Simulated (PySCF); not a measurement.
# SeCl: the SCF solver's settings, part 4 of 4

PySCF 2.14.0; each run moves one setting of the base script, with the edits that it forces. Earlier steps stand in the parts before.

### 6 Initial guess core

Variant 4 changes initial guess: minao → core.

input.py

```python
from pyscf import gto, scf, mcscf, mrpt

mol = gto.M(
    atom='Se 0 0 0; Cl 0 0 2.085',
    basis='sbkjc',
    ecp={'Se': 'sbkjc', 'Cl': 'sbkjc'},
    charge=0,
    spin=1,
    verbose=4,
)
mf = scf.ROHF(mol)
mf.init_guess = 'core'
mf.kernel()
mc = mcscf.CASSCF(mf, 8, 7)
mc.kernel()
mc.analyze()
mrpt.NEVPT(mc).kernel()
mf.dip_moment()
print('orbital energies (hartree):', mf.mo_energy[..., max(0, mol.nelec[1]-3):mol.nelec[0]+3].round(4))
```

The run is started by

```sh
$ OMP_NUM_THREADS=1 python input.py
```

Standard output:

```text
PySCF version 2.14.0

[INPUT] verbose = 4
[INPUT] num. atoms = 2
[INPUT] num. electrons = 13
[INPUT] charge = 0
[INPUT] spin (= nelec alpha-beta = 2S) = 1
[INPUT] symmetry False subgroup None
[INPUT] Mole.unit = angstrom
[INPUT] Symbol           X                Y                Z      unit          X                Y                Z       unit  Magmom
[INPUT]  1 Se     0.000000000000   0.000000000000   0.000000000000 AA    0.000000000000   0.000000000000   0.000000000000 Bohr   0.0
[INPUT]  2 Cl     0.000000000000   0.000000000000   2.085000000000 AA    0.000000000000   0.000000000000   3.940078969718 Bohr   0.0

nuclear repulsion = 10.6596848242878
number of shells = 8
number of NR pGTOs = 36
number of NR cGTOs = 16
basis = sbkjc
ecp = {'Se': 'sbkjc', 'Cl': 'sbkjc'}

******** <class 'pyscf.scf.rohf.ROHF'> ********
method = ROHF
initial guess = core
damping factor = 0
level_shift factor = 0
DIIS = <class 'pyscf.scf.diis.CDIIS'>
diis_start_cycle = 1
diis_space = 8
diis_damp = 0
SCF conv_tol = 1e-09
SCF conv_tol_grad = None
SCF max_cycles = 50
direct_scf = True
direct_scf_tol = 1e-13
num. doubly occ = 6  num. singly occ = 1
Set gradient conv threshold to 3.16228e-05
init E= -22.8144019577276
  HOMO = -0.115036669373803  LUMO = 0.096249473208558  gap/eV = 5.74939
cycle= 1 E= -23.7095453240576  delta_E= -0.895  |g|= 0.308  |ddm|= 2.15
  HOMO = -0.245972355649459  LUMO = 0.0150151498587394  gap/eV = 7.10183
cycle= 2 E= -23.7625892532154  delta_E= -0.053  |g|= 0.173  |ddm|= 0.561
  HOMO = -0.243537052201736  LUMO = 0.0370955998765461  gap/eV = 7.63640
cycle= 3 E= -23.7748505921608  delta_E= -0.0123  |g|= 0.0272  |ddm|= 0.176
  HOMO = -0.223300835722499  LUMO = 0.049029053655226  gap/eV = 7.41047
cycle= 4 E= -23.7765485077377  delta_E= -0.0017  |g|= 0.0148  |ddm|= 0.0782
  HOMO = -0.228158509397634  LUMO = 0.0476301799109369  gap/eV = 7.50459
cycle= 5 E= -23.776769303557  delta_E= -0.000221  |g|= 0.00367  |ddm|= 0.0286
  HOMO = -0.228388913001527  LUMO = 0.0479246174273746  gap/eV = 7.51887
cycle= 6 E= -23.7767892166103  delta_E= -1.99e-05  |g|= 0.000749  |ddm|= 0.00953
  HOMO = -0.22828855033859  LUMO = 0.0479553277340821  gap/eV = 7.51698
cycle= 7 E= -23.7767901158431  delta_E= -8.99e-07  |g|= 8.37e-05  |ddm|= 0.00238
  HOMO = -0.228292638535129  LUMO = 0.0479507746383725  gap/eV = 7.51697
cycle= 8 E= -23.7767901235676  delta_E= -7.72e-09  |g|= 1.73e-05  |ddm|= 0.000274
  HOMO = -0.228293006741708  LUMO = 0.0479505905699389  gap/eV = 7.51697
cycle= 9 E= -23.776790124208  delta_E= -6.4e-10  |g|= 2.02e-06  |ddm|= 6.59e-05
  HOMO = -0.228292550595601  LUMO = 0.0479507515808353  gap/eV = 7.51696
Extra cycle  E= -23.7767901242126  delta_E= -4.6e-12  |g|= 6.28e-07  |ddm|= 4.05e-06
converged SCF energy = -23.7767901242126

******** <class 'pyscf.mcscf.mc1step.CASSCF'> ********
CAS (4e+3e, 8o), ncore = 3, nvir = 5
max_cycle_macro = 50
max_cycle_micro = 4
conv_tol = 1e-07
conv_tol_grad = None
orbital rotation max_stepsize = 0.02
orbital rotation threshold for CI restart = 0.01
augmented hessian ah_max_cycle = 30
augmented hessian ah_conv_tol = 1e-12
augmented hessian ah_linear dependence = 1e-14
augmented hessian ah_level shift = 1e-08
augmented hessian ah_start_tol = 2.5
augmented hessian ah_start_cycle = 3
augmented hessian ah_grad_trust_region = 3
kf_trust_region = 3
kf_interval = 4
ci_response_space = 4
ci_grad_trust_region = 3
with_dep4 0
natorb = False
canonicalization = True
sorting_mo_energy = False
ao2mo_level = 2
internal_rotation = False
******** <class 'pyscf.fci.direct_spin1.FCISolver'> ********
max. cycles = 50
conv_tol = 1e-08
davidson only = False
linear dependence = 1e-12
level shift = 0.001
max iter space = 12
nroots = 1
pspace_size = 400
spin = None
CASCI E = -23.7826628731348  S^2 = 0.7500000
Set conv_tol_grad to 0.000316228
macro iter   1 ( 21 JK    4 micro), CASSCF E = -23.7828881343695  dE = -2.25261235e-04  S^2 = 0.7500000
               |grad[o]|=0.00391  |grad[c]|=0.00174  |ddm|=0.00209  |maxRot[o]|=0.208
macro iter   2 ( 21 JK    4 micro), CASSCF E = -23.7841237693054  dE = -1.23563494e-03  S^2 = 0.7500000
               |grad[o]|=0.00244  |grad[c]|=0.0265  |ddm|=0.0217  |maxRot[o]|=0.184
macro iter   3 ( 21 JK    4 micro), CASSCF E = -23.7877364095964  dE = -3.61264029e-03  S^2 = 0.7500000
               |grad[o]|=0.00546  |grad[c]|=0.0404  |ddm|=0.0281  |maxRot[o]|=0.226
macro iter   4 ( 21 JK    4 micro), CASSCF E = -23.7932470647095  dE = -5.51065511e-03  S^2 = 0.7500000
               |grad[o]|=0.00942  |grad[c]|=0.0403  |ddm|=0.0185  |maxRot[o]|=0.261
macro iter   5 ( 21 JK    4 micro), CASSCF E = -23.7979593360685  dE = -4.71227136e-03  S^2 = 0.7500000
               |grad[o]|=0.0111  |grad[c]|=0.0504  |ddm|=0.0193  |maxRot[o]|=0.202
macro iter   6 ( 21 JK    4 micro), CASSCF E = -23.8028373491285  dE = -4.87801306e-03  S^2 = 0.7500000
               |grad[o]|=0.0107  |grad[c]|=0.0249  |ddm|=0.0199  |maxRot[o]|=0.195
macro iter   7 ( 21 JK    4 micro), CASSCF E = -23.8061978887024  dE = -3.36053957e-03  S^2 = 0.7500000
               |grad[o]|=0.00959  |grad[c]|=0.0204  |ddm|=0.0197  |maxRot[o]|=0.213
macro iter   8 ( 21 JK    4 micro), CASSCF E = -23.8082207631415  dE = -2.02287444e-03  S^2 = 0.7500000
               |grad[o]|=0.0078  |grad[c]|=0.0119  |ddm|=0.0125  |maxRot[o]|=0.153
macro iter   9 ( 21 JK    4 micro), CASSCF E = -23.8092182651400  dE = -9.97501999e-04  S^2 = 0.7500000
               |grad[o]|=0.00641  |grad[c]|=0.00686  |ddm|=0.00797  |maxRot[o]|= 0.11
macro iter  10 ( 21 JK    4 micro), CASSCF E = -23.8098607797109  dE = -6.42514571e-04  S^2 = 0.7500000
               |grad[o]|=0.00531  |grad[c]|=0.00659  |ddm|=0.00574  |maxRot[o]|=0.0778
macro iter  11 ( 21 JK    4 micro), CASSCF E = -23.8103283073291  dE = -4.67527618e-04  S^2 = 0.7500000
               |grad[o]|=0.0046  |grad[c]|=0.00636  |ddm|=0.00406  |maxRot[o]|=0.0959
macro iter  12 ( 21 JK    4 micro), CASSCF E = -23.8107096689761  dE = -3.81361647e-04  S^2 = 0.7500000
               |grad[o]|=0.00405  |grad[c]|=0.00625  |ddm|=0.0029  |maxRot[o]|=0.109
macro iter  13 ( 21 JK    4 micro), CASSCF E = -23.8110301159225  dE = -3.20446946e-04  S^2 = 0.7500000
               |grad[o]|=0.00362  |grad[c]|=0.00599  |ddm|=0.00204  |maxRot[o]|= 0.11
macro iter  14 ( 21 JK    4 micro), CASSCF E = -23.8112788783356  dE = -2.48762413e-04  S^2 = 0.7500000
               |grad[o]|=0.00329  |grad[c]|=0.00567  |ddm|=0.0015  |maxRot[o]|=0.0981
macro iter  15 ( 21 JK    4 micro), CASSCF E = -23.8114474319986  dE = -1.68553663e-04  S^2 = 0.7500000
               |grad[o]|=0.00304  |grad[c]|=0.00544  |ddm|=0.00124  |maxRot[o]|=0.0824
macro iter  16 ( 21 JK    4 micro), CASSCF E = -23.8115486918922  dE = -1.01259894e-04  S^2 = 0.7500000
               |grad[o]|=0.00283  |grad[c]|=0.00528  |ddm|=0.00113  |maxRot[o]|=0.0666
macro iter  17 ( 21 JK    4 micro), CASSCF E = -23.8116198767465  dE = -7.11848543e-05  S^2 = 0.7500000
               |grad[o]|=0.00267  |grad[c]|=0.00519  |ddm|=0.00112  |maxRot[o]|=0.0538
macro iter  18 ( 21 JK    4 micro), CASSCF E = -23.8117174030367  dE = -9.75262902e-05  S^2 = 0.7500000
               |grad[o]|=0.00256  |grad[c]|=0.00515  |ddm|=0.00118  |maxRot[o]|=0.0645
macro iter  19 ( 21 JK    4 micro), CASSCF E = -23.8120383999839  dE = -3.20996947e-04  S^2 = 0.7500000
               |grad[o]|=0.00251  |grad[c]|=0.0073  |ddm|=0.0018  |maxRot[o]|=0.0985
macro iter  20 ( 21 JK    4 micro), CASSCF E = -23.8132785083376  dE = -1.24010835e-03  S^2 = 0.7500000
               |grad[o]|=0.00266  |grad[c]|=0.012  |ddm|=0.00407  |maxRot[o]|=0.274
macro iter  21 ( 21 JK    4 micro), CASSCF E = -23.8149229669852  dE = -1.64445865e-03  S^2 = 0.7500000
               |grad[o]|=0.00367  |grad[c]|=0.00367  |ddm|=0.00296  |maxRot[o]|=0.269
macro iter  22 ( 21 JK    4 micro), CASSCF E = -23.8168649247595  dE = -1.94195777e-03  S^2 = 0.7500000
               |grad[o]|=0.00433  |grad[c]|=0.0115  |ddm|=0.00216  |maxRot[o]|=0.312
macro iter  23 ( 21 JK    4 micro), CASSCF E = -23.8188013907856  dE = -1.93646603e-03  S^2 = 0.7500000
               |grad[o]|=0.00577  |grad[c]|=0.00895  |ddm|=0.00376  |maxRot[o]|=0.311
macro iter  24 ( 21 JK    4 micro), CASSCF E = -23.8194022547691  dE = -6.00863983e-04  S^2 = 0.7500000
               |grad[o]|=0.00517  |grad[c]|=0.0117  |ddm|=0.00378  |maxRot[o]|=0.114
macro iter  25 ( 20 JK    4 micro), CASSCF E = -23.8196125830489  dE = -2.10328280e-04  S^2 = 0.7500000
               |grad[o]|=0.0037  |grad[c]|=0.0108  |ddm|=0.00356  |maxRot[o]|=  0.1
macro iter  26 ( 21 JK    4 micro), CASSCF E = -23.8198052576195  dE = -1.92674571e-04  S^2 = 0.7500000
               |grad[o]|=0.00387  |grad[c]|=0.00818  |ddm|=0.00234  |maxRot[o]|=0.0605
macro iter  27 ( 20 JK    4 micro), CASSCF E = -23.8198682316396  dE = -6.29740201e-05  S^2 = 0.7500000
               |grad[o]|=0.00314  |grad[c]|=0.00872  |ddm|=0.00248  |maxRot[o]|=0.0345
macro iter  28 ( 21 JK    4 micro), CASSCF E = -23.8199490832227  dE = -8.08515831e-05  S^2 = 0.7500000
               |grad[o]|=0.00348  |grad[c]|=0.00636  |ddm|=0.00316  |maxRot[o]|=0.014
macro iter  29 ( 20 JK    4 micro), CASSCF E = -23.8199299991443  dE =  1.90840784e-05  S^2 = 0.7500000
               |grad[o]|=0.00276  |grad[c]|=0.00752  |ddm|=0.00278  |maxRot[o]|= 0.02
macro iter  30 ( 18 JK    4 micro), CASSCF E = -23.8201738749574  dE = -2.43875813e-04  S^2 = 0.7500000
               |grad[o]|=0.00334  |grad[c]|=0.00242  |ddm|=0.00242  |maxRot[o]|=0.0603
macro iter  31 ( 17 JK    4 micro), CASSCF E = -23.8201940149794  dE = -2.01400220e-05  S^2 = 0.7500000
               |grad[o]|=0.00138  |grad[c]|=0.00433  |ddm|=0.00149  |maxRot[o]|=0.124
macro iter  32 ( 20 JK    4 micro), CASSCF E = -23.8202179573771  dE = -2.39423977e-05  S^2 = 0.7500000
               |grad[o]|=0.0021  |grad[c]|=0.00201  |ddm|=0.00191  |maxRot[o]|=0.0198
macro iter  33 ( 18 JK    4 micro), CASSCF E = -23.8202114278220  dE =  6.52955512e-06  S^2 = 0.7500000
               |grad[o]|=0.000925  |grad[c]|=0.00247  |ddm|=0.00118  |maxRot[o]|=0.0451
macro iter  34 ( 21 JK    4 micro), CASSCF E = -23.8202473917793  dE = -3.59639573e-05  S^2 = 0.7500000
               |grad[o]|=0.00115  |grad[c]|=0.00299  |ddm|=0.00128  |maxRot[o]|=0.0685
macro iter  35 ( 13 JK    3 micro), CASSCF E = -23.8202641284217  dE = -1.67366425e-05  S^2 = 0.7500000
               |grad[o]|=0.000719  |grad[c]|=0.000538  |ddm|=0.000707  |maxRot[o]|=0.0197
macro iter  36 (  9 JK    2 micro), CASSCF E = -23.8202665514524  dE = -2.42303065e-06  S^2 = 0.7500000
               |grad[o]|=0.000181  |grad[c]|=0.00025  |ddm|=0.000513  |maxRot[o]|=0.00965
macro iter  37 (  5 JK    1 micro), CASSCF E = -23.8202667374323  dE = -1.85979918e-07  S^2 = 0.7500000
               |grad[o]|=5.21e-05  |grad[c]|=0.000261  |ddm|=0.000116  |maxRot[o]|=0.00223
macro iter  38 (  1 JK    1 micro), CASSCF E = -23.8202667376751  dE = -2.42796006e-10  S^2 = 0.7500000
               |grad[o]|=2.56e-05  |grad[c]|=1.91e-05  |ddm|=    0  |maxRot[o]|=    0
1-step CASSCF converged in  38 macro (728 JK 143 micro) steps
CASSCF canonicalization
Density matrix diagonal elements [1.99037323 1.97807843 1.9508434  1.01273035 0.04094034 0.00862939
 0.00986798 0.00853689]
CASSCF energy = -23.8202667376751
CASCI E = -23.8202667376751  E(CI) = -11.2120356481667  S^2 = 0.7500000
Natural occ [1.99075429e+00 1.98242970e+00 1.95076386e+00 1.00854929e+00
 4.85852197e-02 8.69559041e-03 8.45917173e-03 1.76287453e-03]
Natural orbital (expansion on meta-Lowdin AOs) in CAS space
               #1        #2        #3        #4        #5
0 Se 4s          0.00064   0.00000  -0.13832  -0.00000   0.12621
0 Se 5s         -0.00001   0.00000  -0.06496   0.00000   0.02197
0 Se 4px         0.00277   0.33158   0.00000   0.92989   0.00000
0 Se 4py        -0.11477   0.00801  -0.00003   0.02247  -0.00003
0 Se 4pz        -0.00043  -0.00000   0.63273   0.00000   0.74908
0 Se 5px         0.00034   0.07731   0.00000   0.13947  -0.00000
0 Se 5py        -0.01421   0.00187  -0.00001   0.00337   0.00001
0 Se 5pz        -0.00013   0.00000   0.01118   0.00000   0.01592
1 Cl 3s         -0.00245  -0.00000  -0.04135   0.00000  -0.16901
1 Cl 4s         -0.00032   0.00000  -0.06095   0.00000  -0.06532
1 Cl 3px        -0.02313   0.90544   0.00000  -0.32655  -0.00000
1 Cl 3py         0.95724   0.02188  -0.00008  -0.00789   0.00010
1 Cl 3pz        -0.00039   0.00000  -0.74547   0.00000   0.62394
1 Cl 4px        -0.00638   0.25232   0.00000  -0.09290   0.00000
1 Cl 4py         0.26404   0.00610  -0.00001  -0.00224  -0.00017
1 Cl 4pz        -0.00018   0.00000  -0.12262  -0.00000   0.00901
               #6        #7        #8
0 Se 4s         -0.00006  -0.00000   0.02380
0 Se 5s          0.00069   0.00000  -0.25434
0 Se 4px        -0.00010  -0.02137  -0.00000
0 Se 4py         0.00432  -0.00052   0.00006
0 Se 4pz         0.00004  -0.00000  -0.08052
0 Se 5px         0.00147   0.14481   0.00001
0 Se 5py        -0.06070   0.00350  -0.00035
0 Se 5pz         0.00073   0.00000   0.10694
1 Cl 3s         -0.00025  -0.00000   0.07817
1 Cl 4s          0.00104   0.00000  -0.17654
1 Cl 3px        -0.00640  -0.26968  -0.00001
1 Cl 3py         0.26498  -0.00652   0.00047
1 Cl 3pz        -0.00036   0.00000   0.11422
1 Cl 4px         0.02325   0.95145   0.00004
1 Cl 4py        -0.96203   0.02299  -0.00179
1 Cl 4pz         0.00163  -0.00000  -0.93086
<mo_coeff-mcscf|mo_coeff-hf>  1      1        0.98281543
<mo_coeff-mcscf|mo_coeff-hf>  2      2        0.99781358
<mo_coeff-mcscf|mo_coeff-hf>  3      4        0.57427650
<mo_coeff-mcscf|mo_coeff-hf>  3      6        0.81864104
<mo_coeff-mcscf|mo_coeff-hf>  4      4        0.81600450
<mo_coeff-mcscf|mo_coeff-hf>  4      6       -0.57240365
<mo_coeff-mcscf|mo_coeff-hf>  5      5        0.99996930
<mo_coeff-mcscf|mo_coeff-hf>  6      3       -0.97958066
<mo_coeff-mcscf|mo_coeff-hf>  7      7        0.99996095
<mo_coeff-mcscf|mo_coeff-hf>  8      8        0.72147685
<mo_coeff-mcscf|mo_coeff-hf>  8      12      -0.62875021
<mo_coeff-mcscf|mo_coeff-hf>  9      13       0.97183114
<mo_coeff-mcscf|mo_coeff-hf>  10     8       -0.52574014
<mo_coeff-mcscf|mo_coeff-hf>  10     12      -0.72717583
<mo_coeff-mcscf|mo_coeff-hf>  11     14      -0.96424779
<mo_coeff-mcscf|mo_coeff-hf>  12     8        0.44941396
<mo_coeff-mcscf|mo_coeff-hf>  12     10       0.88152818
<mo_coeff-mcscf|mo_coeff-hf>  13     9       -0.97186832
<mo_coeff-mcscf|mo_coeff-hf>  14     11       0.98839682
<mo_coeff-mcscf|mo_coeff-hf>  15     15       0.99491552
<mo_coeff-mcscf|mo_coeff-hf>  16     16       0.99975449
** Largest CI components **
  [alpha occ-orbitals] [beta occ-orbitals]            CI coefficient
  [0 1 2 3]            [0 1 2]                         0.978056237923
  [0 1 3 4]            [0 1 4]                         0.104683548380
 ** Mulliken pop on meta-lowdin orthogonal AOs  **
 ** Mulliken pop  **
pop of  0 Se 4s           1.95594
pop of  0 Se 5s           0.01637
pop of  0 Se 4px          1.09118
pop of  0 Se 4py          1.92986
pop of  0 Se 4pz          0.86578
pop of  0 Se 5px          0.03168
pop of  0 Se 5py          0.06955
pop of  0 Se 5pz          0.00359
pop of  1 Cl 3s           1.90131
pop of  1 Cl 4s           0.03631
pop of  1 Cl 3px          1.73449
pop of  1 Cl 3py          1.85140
pop of  1 Cl 3pz          1.18494
pop of  1 Cl 4px          0.14266
pop of  1 Cl 4py          0.14806
pop of  1 Cl 4pz          0.03686
 ** Mulliken atomic charges  **
charge of    0Se =      0.03604
charge of    1Cl =     -0.03604
Mulliken spin population analysis on meta-Lowdin AOs:
 ** Mulliken pop on meta-lowdin orthogonal AOs  **
 ** Mulliken pop  **
pop of  0 Se 4s          -0.00103
pop of  0 Se 5s          -0.00025
pop of  0 Se 4px          0.85722
pop of  0 Se 4py          0.00050
pop of  0 Se 4pz          0.03138
pop of  0 Se 5px          0.01863
pop of  0 Se 5py          0.00001
pop of  0 Se 5pz         -0.00000
pop of  1 Cl 3s           0.00055
pop of  1 Cl 4s           0.00014
pop of  1 Cl 3px          0.11821
pop of  1 Cl 3py          0.00066
pop of  1 Cl 3pz         -0.02755
pop of  1 Cl 4px          0.00332
pop of  1 Cl 4py         -0.00056
pop of  1 Cl 4pz         -0.00122
 ** Mulliken atomic charges  **
charge of    0Se =      5.09354
charge of    1Cl =      6.90646
spop of 0 Se 4s        -0.00103
spop of 0 Se 5s        -0.00025
spop of 0 Se 4px        0.85722
spop of 0 Se 4py        0.00050
spop of 0 Se 4pz        0.03138
spop of 0 Se 5px        0.01863
spop of 0 Se 5py        0.00001
spop of 0 Se 5pz       -0.00000
spop of 1 Cl 3s         0.00055
spop of 1 Cl 4s         0.00014
spop of 1 Cl 3px        0.11821
spop of 1 Cl 3py        0.00066
spop of 1 Cl 3pz       -0.02755
spop of 1 Cl 4px        0.00332
spop of 1 Cl 4py       -0.00056
spop of 1 Cl 4pz       -0.00122
Mulliken atomic spins:
spin of  0Se =      0.90646
spin of  1Cl =      0.09354

******** <class 'pyscf.mrpt.nevpt2.NEVPT'> ********
NEVPT2 (4e+3e, 8o), ncore = 3, nvir = 5
root = 0
Natural occ [1.99075429e+00 1.98242970e+00 1.95076386e+00 1.00854929e+00
 4.85852197e-02 8.69559041e-03 8.45917173e-03 1.76287453e-03]
Natural orbital (expansion on meta-Lowdin AOs) in CAS space
               #1        #2        #3        #4        #5
0 Se 4s          0.00064   0.00000  -0.13832  -0.00000   0.12621
0 Se 5s         -0.00001   0.00000  -0.06496   0.00000   0.02197
0 Se 4px         0.00277   0.33158   0.00000   0.92989   0.00000
0 Se 4py        -0.11477   0.00801  -0.00003   0.02247  -0.00003
0 Se 4pz        -0.00043  -0.00000   0.63273   0.00000   0.74908
0 Se 5px         0.00034   0.07731   0.00000   0.13947  -0.00000
0 Se 5py        -0.01421   0.00187  -0.00001   0.00337   0.00001
0 Se 5pz        -0.00013   0.00000   0.01118   0.00000   0.01592
1 Cl 3s         -0.00245  -0.00000  -0.04135   0.00000  -0.16901
1 Cl 4s         -0.00032   0.00000  -0.06095   0.00000  -0.06532
1 Cl 3px        -0.02313   0.90544   0.00000  -0.32655  -0.00000
1 Cl 3py         0.95724   0.02188  -0.00008  -0.00789   0.00010
1 Cl 3pz        -0.00039   0.00000  -0.74547   0.00000   0.62394
1 Cl 4px        -0.00638   0.25232   0.00000  -0.09290   0.00000
1 Cl 4py         0.26404   0.00610  -0.00001  -0.00224  -0.00017
1 Cl 4pz        -0.00018   0.00000  -0.12262  -0.00000   0.00901
               #6        #7        #8
0 Se 4s         -0.00006  -0.00000   0.02380
0 Se 5s          0.00069   0.00000  -0.25434
0 Se 4px        -0.00010  -0.02137  -0.00000
0 Se 4py         0.00432  -0.00052   0.00006
0 Se 4pz         0.00004  -0.00000  -0.08052
0 Se 5px         0.00147   0.14481   0.00001
0 Se 5py        -0.06070   0.00350  -0.00035
0 Se 5pz         0.00073   0.00000   0.10694
1 Cl 3s         -0.00025  -0.00000   0.07817
1 Cl 4s          0.00104   0.00000  -0.17654
1 Cl 3px        -0.00640  -0.26968  -0.00001
1 Cl 3py         0.26498  -0.00652   0.00047
1 Cl 3pz        -0.00036   0.00000   0.11422
1 Cl 4px         0.02325   0.95145   0.00004
1 Cl 4py        -0.96203   0.02299  -0.00179
1 Cl 4pz         0.00163  -0.00000  -0.93086
<CAS-nat-orb|mo-hf>  4      4        0.81864673
<CAS-nat-orb|mo-hf>  4      6       -0.57428694
<CAS-nat-orb|mo-hf>  5      5        0.99784005
<CAS-nat-orb|mo-hf>  6      3       -0.98277286
<CAS-nat-orb|mo-hf>  7      7        0.99778683
<CAS-nat-orb|mo-hf>  8      8        0.87291035
<CAS-nat-orb|mo-hf>  9      14      -0.98840253
<CAS-nat-orb|mo-hf>  10     13       0.97184176
<CAS-nat-orb|mo-hf>  11     12      -0.94371072
Sr    (-1)',   E = -0.00112289503417
Si    (+1)',   E = -0.00297983796790
Sijrs (0)  ,   E = -0.00246351491155
Sijr  (+1) ,   E = -0.00127552886710
Srsi  (-1) ,   E = -0.00191867141535
Srs   (-2) ,   E = -0.00040139851706
Sij   (+2) ,   E = -0.00271778035599
Sir   (0)' ,   E = -0.00547791685673
Nevpt2 Energy = -0.018357543925860
Dipole moment(X, Y, Z, Debye): -0.00000,  0.00000, -1.72417
orbital energies (hartree): [-0.5224 -0.5097 -0.3686 -0.2283  0.048   0.3045  0.3095]
```

Wall time 7.8 s (1 thread of Arm Neoverse V1, shared host).

This run: E(SCF) = -23.776790 Eh (no change), 9 cycles, E(CAS) − E(SCF) = -0.04348 Eh, NEVPT2 = -0.01836 Eh, μ = 1.72 D (of the SCF density).

Natural occupations of the active orbitals: 1.99, 1.98, 1.95, 1.01, 0.05, 0.01, 0.01, 0.00. All lie within 0.1 of a whole number.

### 7 All runs together

This closing draws on all 4 parts.

| run | E(SCF) (hartree) | from base (eV) | cycles | SCF dipole (D) | after the SCF |
| --- | --- | --- | --- | --- | --- |
| base | -23.776790 | 0 | 9 | 1.72 | NEVPT2 correlation -1.683 eV (from the SCF energy, the CASSCF gain included) |
| convergence threshold 1e-05 hartree | -23.776790 | 0.0000 | 7 | 1.72 | NEVPT2 correlation -1.683 eV (from the SCF energy, the CASSCF gain included) |
| DIIS space 2 | -23.776790 | 0.0000 | 11 | 1.72 | NEVPT2 correlation -1.683 eV (from the SCF energy, the CASSCF gain included) |
| smearing width 0.001 hartree (poor choice) | -23.642260 | not comparable | 10 | 1.11 | n/a |
| initial guess core | -23.776790 | 0.0000 | 9 | 1.72 | NEVPT2 correlation -1.683 eV (from the SCF energy, the CASSCF gain included) |

Wall time on 1 thread of Arm Neoverse V1, shared host, start-up included: base 8 s; convergence threshold 1e-05 hartree 6.1 s; DIIS space 2 5.9 s; smearing width 0.001 hartree (poor choice) 0.75 s; initial guess core 7.8 s.

Distance from each run's final energy (log10 hartree) by cycle:

| run | cycle 1 | cycle 2 | cycle 3 | cycle 5 | cycle 8 | cycle 12 |
| --- | --- | --- | --- | --- | --- | --- |
| base | -1.2 | -1.8 | -2.7 | -4.7 | -9.2 | done |
| convergence threshold 1e-05 hartree | -1.2 | -1.8 | -2.7 | -4.7 | done | done |
| DIIS space 2 | -1.2 | -1.8 | -2.7 | -4.5 | -6.9 | done |
| smearing width 0.001 hartree (poor choice) | -1.3 | -1.9 | -4.0 | -7.2 | -6.6 | done |
| initial guess core | -1.2 | -1.8 | -2.7 | -4.7 | -9.2 | done |

In words: No change of the SCF energy comes from convergence threshold 1e-05 hartree or DIIS space 2 or initial guess core. PySCF falls back to minao for a guess that it doesn't know or can't read, so that run repeats the base. With DIIS space 2, initial guess core the path hardly changes: 9 to 11 cycles against 9. Rows marked «poor choice» come from settings spoiled on purpose.
